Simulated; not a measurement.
Consider vertical energies of changing the electron count of CH6AlBOS, SMILES C[S][AlH][BH]O (the DFT code, driven from Python).

Contents of `ch6albos.xyz`:
```text
11

C    -1.04480    1.82820   -0.33750
S    -1.60900    0.24970   -0.99780
Al    0.45870   -0.62810   -0.99160
B     1.26940   -1.54480    0.72410
O     0.35050   -1.64660    1.89630
H    -1.98690    2.54010   -0.26150
H    -0.60800    1.75910    0.65910
H    -0.33170    2.36930   -1.04900
H     1.42940   -0.48710   -2.22450
H     2.28980   -2.00340    0.77090
H    -0.15210   -2.49340    1.83210
```

The script, `ch6albos_ip.py`:
```python
"""Removing and adding an electron on CH6AlBOS at fixed geometry."""

import dft as az


def single_point(molecule, charge=0, unpaired=0):
    calc = molecule.calculation().basis(gaussian="def2-SVPD").functional("B3LYP")
    if charge:
        calc = calc.charge(charge)
    if unpaired:
        calc = calc.spin("collinear", total=unpaired)
    return calc.run(threads=1).report["free_energy_ev"]

system = az.Crystal.molecule_from_extxyz("ch6albos.xyz")

# delta-SCF style differences, no relaxation
parent = single_point(system, 0, 0)
cation = single_point(system, 1, 1)
print(f"E(N)   = {parent:.5f} eV")
print(f"E(N-1) = {cation:.5f} eV  (1 unpaired)")
print(f"vertical ionisation energy {cation - parent:.3f} eV")
anion = single_point(system, -1, 1)
print(f"E(N+1) = {anion:.5f} eV  (1 unpaired)")
print(f"vertical electron affinity {parent - anion:.3f} eV" + ("" if anion < parent else " (unbound in this basis)"))
print(f"fundamental gap IP - EA = {cation + anion - 2 * parent:.3f} eV")
```

What does it cost to change the electron count at this fixed geometry?

At this unrelaxed geometry removing an electron costs 8.28 eV and adding one releases 1.32 eV.

The run itself:

```console
$ python ch6albos_ip.py
E(N)   = -21283.65102 eV
E(N-1) = -21275.36739 eV  (1 unpaired)
vertical ionisation energy 8.284 eV
E(N+1) = -21284.97395 eV  (1 unpaired)
vertical electron affinity 1.323 eV
fundamental gap IP - EA = 6.961 eV
```

Notes:
- Total energies depend on the basis set; only differences at equal settings carry meaning.
- The geometry is a force-field or estimated start, not a minimum of this method, and the basis set is short of its limit. All parts are taken at fixed geometry, without zero-point energy. At an unrelaxed start these energies can be a whole eV from those at the minimum, and a small affinity can change sign.
- b3lyp holds the VWN-RPA fit, as in Gaussian; the form of ORCA and Turbomole is b3lyp5.
- Finished in 34 s on 1 thread of Intel(R) Xeon(R) Processor @ 2.30GHz (shared host), peak memory 0.61 GiB.
